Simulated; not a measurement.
# CaCu4P2: the cost of one run

Program: an electronic-structure code. Level of theory: DFT PBEsol, scalar-relativistic, plane waves, PAW. These are calculated values, not measurements.

## Step 1: The system as given

It takes space group P4_2/mnm (No. 136, tetragonal). Conventional cell: a = 7.249 Å, b = 7.249 Å, c = 3.777 Å, α = 90.00°, β = 90.00°, γ = 90.00°. Ca (site symmetry mmm) is surrounded by 6 P at 2.88 to 2.94 Å and 12 Cu at 3.14 to 3.24 Å. Cu (site symmetry m) has 3 P at 2.35 to 2.40 Å and 6 Cu at 2.59 to 2.67 Å as nearest neighbours. Around P (site symmetry m2m) lie 6 Cu at 2.35 to 2.40 Å and 3 Ca at 2.88 to 2.94 Å.

As a file:

```
Ca Cu P
1.0
     7.24900    0.00000    0.00000
     0.00000    7.24900    0.00000
     0.00000    0.00000    3.77685
Ca Cu P
2 8 4
Direct
  0.50000 0.50000 0.50000
  0.00000 0.00000 0.00000
  0.41639 0.83578 0.00000
  0.08361 0.33578 0.50000
  0.16422 0.58361 0.00000
  0.83578 0.41639 0.00000
  0.66422 0.91639 0.50000
  0.33578 0.08361 0.50000
  0.58361 0.16422 0.00000
  0.91639 0.66422 0.50000
  0.71927 0.71927 0.00000
  0.28073 0.28073 0.00000
  0.21927 0.78073 0.50000
  0.78073 0.21927 0.50000
```

The structure comes from the Materials Project (structure only).

## Step 2: A distortion of lower symmetry

The change: strain xx, yy, zz, yz, xz, xy = +0.9, +0.9, +2.4, +0.0, +0.0, +0.0 %; atoms moved by 0.25 Å root mean square, at most 0.34 Å.

input.yaml reads:

```yaml
crystal:
  lattice:
    - [7.3119218243, 0.0, 0.0]
    - [0.0, 7.3119218243, 0.0]
    - [0.0, 0.0, 3.8662851938]
  atoms:
    - { symbol: Ca, position: [0.5, 0.5, 0.578091693] }
    - { symbol: Ca, position: [0.0, 0.0, -0.078091693] }
    - { symbol: Cu, position: [0.3978972679, 0.8405760533, 0.0252464263] }
    - { symbol: Cu, position: [0.1021027321, 0.3405760533, 0.4747535737] }
    - { symbol: Cu, position: [0.1594239467, 0.6021027321, 0.0252464263] }
    - { symbol: Cu, position: [0.8405760533, 0.3978972679, 0.0252464263] }
    - { symbol: Cu, position: [0.6594239467, 0.8978972679, 0.4747535737] }
    - { symbol: Cu, position: [0.3405760533, 0.1021027321, 0.4747535737] }
    - { symbol: Cu, position: [0.6021027321, 0.1594239467, 0.0252464263] }
    - { symbol: Cu, position: [0.8978972679, 0.6594239467, 0.4747535737] }
    - { symbol: P, position: [0.7469827319, 0.7469827319, 0.0516252534] }
    - { symbol: P, position: [0.2530172681, 0.2530172681, 0.0516252534] }
    - { symbol: P, position: [0.2469827319, 0.7530172681, 0.4483747466] }
    - { symbol: P, position: [0.7530172681, 0.2469827319, 0.4483747466] }
basis:
  ecutwfc: 420
kpoints:
  mp_grid: { grid: [6, 6, 10] }
hamiltonian:
  xc: pbesol
scf:
  occupations: { method: gaussian, width: 0.1 }
output:
  forces: true
  stress: true
  eigenvalues: true
```

Command:

```sh
dft run input.yaml --threads 2 --pin off --max-ram 2662MiB --backend cpu --events-out ev --progress --plain --runs-dir out
```

**Question.** How long does this run take on 2 threads of an Arm CPU, shared host, and how much memory does it need?

About 3.1 min, with a peak of 1.3 GiB.
